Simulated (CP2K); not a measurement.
# SiNH4O2 (SMILES [NH][SiH](O)O): PM3

Aim: the vertical electron affinity of SiNH4O2 at PM3, from 2 runs. 

The results are computed with CP2K 2026.2.

7 further runs of the same task are left out: 2 that didn't finish, 5 set aside as unsound or not needed.

## (1) The system as given

SiNH4O2 has 8 atoms, charge 0, and is taken as a doublet. SMILES: `[NH][SiH](O)O`. The shape is that of a GFN2-xTB optimisation. This is one conformer, not always the lowest.

Bond lengths: N1–Si2 1.690 Å, Si2–O3 1.627 Å, Si2–O4 1.624 Å, N1–H5 1.005 Å, Si2–H6 1.477 Å, O3–H7 0.951 Å, O4–H8 0.953 Å. Angles: N1–Si2–O3 111.0°, N1–Si2–O4 118.4°, O3–Si2–O4 106.5°, N1–Si2–H6 105.0°, O3–Si2–H6 109.9°, O4–Si2–H6 105.7°, Si2–N1–H5 123.2°, Si2–O3–H7 118.3°, Si2–O4–H8 119.2°.

## (2) The energy at PM3

molecule.pdb reads:

```
HETATM    1 N    MOL A   1       0.378   1.566  -0.219  1.00  0.00           N
HETATM    2 Si   MOL A   1      -0.093   0.001   0.212  1.00  0.00          SI
HETATM    3 O    MOL A   1       1.129  -1.054   0.006  1.00  0.00           O
HETATM    4 O    MOL A   1      -1.390  -0.646  -0.521  1.00  0.00           O
HETATM    5 H    MOL A   1      -0.276   2.311  -0.386  1.00  0.00           H
HETATM    6 H    MOL A   1      -0.445   0.089   1.644  1.00  0.00           H
HETATM    7 H    MOL A   1       2.016  -0.755   0.174  1.00  0.00           H
HETATM    8 H    MOL A   1      -1.319  -1.513  -0.911  1.00  0.00           H
END
```

calc.inp reads:

```
&GLOBAL
    PROJECT calc
    RUN_TYPE ENERGY
    PRINT_LEVEL MEDIUM
&END GLOBAL

&FORCE_EVAL
    METHOD Quickstep
    &DFT
        MULTIPLICITY 2
        UKS T
        &QS
            METHOD PM3
            EPS_DEFAULT 1.0E-10
            &SE
                &COULOMB
                    CUTOFF [angstrom] 50
                    RC_RANGE [angstrom] 0
                &END COULOMB
                &EXCHANGE
                    CUTOFF [angstrom] 50
                    RC_RANGE [angstrom] 0
                &END EXCHANGE
            &END SE
        &END QS
        &POISSON
            PERIODIC NONE
            POISSON_SOLVER ANALYTIC
        &END POISSON
        &SCF
            SCF_GUESS ATOMIC
            EPS_SCF 1.0E-06
            MAX_SCF 50
            &OT
                MINIMIZER DIIS
                PRECONDITIONER FULL_ALL
            &END OT
            &OUTER_SCF
                EPS_SCF 1.0E-06
                MAX_SCF 8
            &END OUTER_SCF
        &END SCF
        &PRINT
            &MOMENTS
                PERIODIC F
                REFERENCE COM
                MAX_MOMENT 1
            &END MOMENTS
            &MO_CUBES
                NLUMO 5
                NHOMO -1
                WRITE_CUBE F
            &END MO_CUBES
            &HIRSHFELD OFF
            &END HIRSHFELD
        &END PRINT
    &END DFT
    &SUBSYS
        &CELL
            ABC 19.4 19.8 18.6
            PERIODIC NONE
        &END CELL
        &TOPOLOGY
            COORD_FILE_NAME molecule.pdb
            COORD_FILE_FORMAT PDB
            CONN_FILE_FORMAT OFF
            &CENTER_COORDINATES
            &END CENTER_COORDINATES
        &END TOPOLOGY
    &END SUBSYS
&END FORCE_EVAL
```

The run is started by

```bash
$ OMP_NUM_THREADS=1 cp2k.psmp -i calc.inp -o calc.out
```

Output:

```text
CP2K| version string:                                       CP2K version 2026.2
[...]
 GLOBAL| Method name                                                        CP2K
[...]
 GLOBAL| Run type                                                         ENERGY
[...]
                             - Atoms:                                          8
[...]
                             - Spherical basis functions:                     20
[...]
 Number of electrons:                                                         13
[...]
     1 OT DIIS     0.15E+00    0.0     0.21509335       -28.2989381014 -2.83E+01
[...]
    14 OT DIIS     0.15E+00    0.0     0.00000095       -32.5462040525 -1.26E-09
  *** SCF run converged in    14 steps ***
  Core-core repulsion energy [eV]:                           1419.57685811708507
  Core Hamiltonian energy [eV]:                             -1450.44663570125886
  Two-electron integral energy [eV]:                        -1709.51494792251265
  Electronic energy [eV]:                                   -2305.20410966251529
  Total energy [eV]:                                         -885.62725154543011
  Atomic reference energy [eV]:                               880.18293525674414
  Heat of formation [kcal/mol]:                              -125.54892613444798
[...]
 SE_DIPOLE| Moment [Debye]         -0.11969575      -0.17778224      -0.14619147
 SE_DIPOLE| Derivative [a.u.]       0.00000000       0.00000000       0.00000000
 *** WARNING in qs_scf_post_se.F:140 :: Printing of MO cube files not ***
 *** implemented for Semi-Empirical method.                           ***
 ENERGY| Total FORCE_EVAL ( QS ) energy [hartree]            -32.546204052464887
[...]
```

Wall time 2.6 s (1 thread of AMD EPYC 7R43 (Zen 3), shared host); peak memory 0.18 GiB.

## (3) The singlet anion at the same level

molecule.pdb is that of step 2.

molecule.inp reads:

```
&FORCE_EVAL
   METHOD QS
   &DFT
      CHARGE -1
      &QS
         METHOD PM3
         EPS_DEFAULT 1.0E-10
         &SE
            &COULOMB
               CUTOFF [angstrom] 50
               RC_RANGE [angstrom] 0
            &END COULOMB
            &EXCHANGE
               CUTOFF [angstrom] 50
               RC_RANGE [angstrom] 0
            &END EXCHANGE
         &END SE
      &END QS
      &POISSON
         PERIODIC NONE
         POISSON_SOLVER ANALYTIC
      &END POISSON
      &SCF
         SCF_GUESS ATOMIC
         EPS_SCF 1.0E-06
         MAX_SCF 150
         ADDED_MOS 8
         &DIAGONALIZATION
            ALGORITHM STANDARD
         &END DIAGONALIZATION
         &MIXING
            METHOD DIRECT_P_MIXING
            ALPHA 0.4
         &END MIXING
      &END SCF
      &PRINT
         &MOMENTS
            PERIODIC F
            REFERENCE COM
            MAX_MOMENT 1
         &END MOMENTS
         &MO ON
            ENERGIES T
            OCCUPATION_NUMBERS T
            NDIGITS 6
            &EACH
               QS_SCF 0
            &END EACH
            ADD_LAST NUMERIC
         &END MO
         &HIRSHFELD OFF
         &END HIRSHFELD
      &END PRINT
   &END DFT
   &SUBSYS
      &CELL
         ABC 19.4 19.8 18.6
         PERIODIC NONE
      &END CELL
      &TOPOLOGY
         COORD_FILE_NAME molecule.pdb
         COORD_FILE_FORMAT PDB
         CONN_FILE_FORMAT OFF
         &CENTER_COORDINATES
         &END CENTER_COORDINATES
      &END TOPOLOGY
   &END SUBSYS
&END FORCE_EVAL

&GLOBAL
   PROJECT molecule
   RUN_TYPE ENERGY
   PRINT_LEVEL MEDIUM
&END GLOBAL
```

The run is started by

```bash
$ OMP_NUM_THREADS=1 cp2k.psmp -i molecule.inp -o molecule.out
```

Output:

```text
CP2K| version string:                                       CP2K version 2026.2
[...]
 GLOBAL| Method name                                                        CP2K
[...]
 GLOBAL| Run type                                                         ENERGY
[...]
 *** WARNING in qs_environment.F:2210 :: More added MOs requested than     ***
 *** available. The full set of unoccupied MOs will be used. Use           ***
 *** 'ADDED_MOS -1' to always use all available MOs and to get rid of this ***
[...]
                             - Atoms:                                          8
[...]
                             - Spherical basis functions:                     20
[...]
 Number of electrons:                                                         26
[...]
     1 P_Mix/Diag. 0.40E+00    0.0     0.74175836       -27.6560606477 -2.77E+01
[...]
    19 DIIS/Diag.  0.13E-06    0.0     0.00000039       -32.5655907959 -1.28E-12
  *** SCF run converged in    19 steps ***
  Core-core repulsion energy [eV]:                           1419.57685811708507
  Core Hamiltonian energy [eV]:                             -1480.79259600703290
  Two-electron integral energy [eV]:                        -1649.87810754815996
  Electronic energy [eV]:                                   -2305.73164978111299
  Total energy [eV]:                                         -886.15479166402770
  Atomic reference energy [eV]:                               880.18293525674414
  Heat of formation [kcal/mol]:                              -137.71429123647388
[...]
 SE_DIPOLE| Moment [Debye]          0.23927255       3.95359940      -0.05480607
 SE_DIPOLE| Derivative [a.u.]       0.00000000       0.00000000       0.00000000
 ENERGY| Total FORCE_EVAL ( QS ) energy [hartree]            -32.565590795946164
[...]
```

Run time: 1.1 s. Hardware: 1 thread of AMD EPYC 7R43 (Zen 3), shared host; peak memory 0.18 GiB.

## (4) Summary of results

Level: PM3.

| quantity | value |
| --- | --- |
| doublet SiNH4O2: total energy | -32.54620 Eh |
| doublet SiNH4O2: dipole moment | 0.26 D |
| doublet SiNH4O2: heat of formation | -125.5 kcal/mol |
| singlet anion: total energy | -32.56559 Eh |
| singlet anion: HOMO energy | -1.62 eV |
| singlet anion: LUMO energy | 6.80 eV |
| singlet anion: HOMO–LUMO gap | 8.41 eV |
| singlet anion: heat of formation | -137.7 kcal/mol |
| vertical electron affinity (to the singlet anion) | 0.528 eV |

At fixed nuclei the extra electron is bound by 0.53 eV (50.9 kJ/mol). A minimal valence basis can't be trusted even for the sign of an electron affinity.
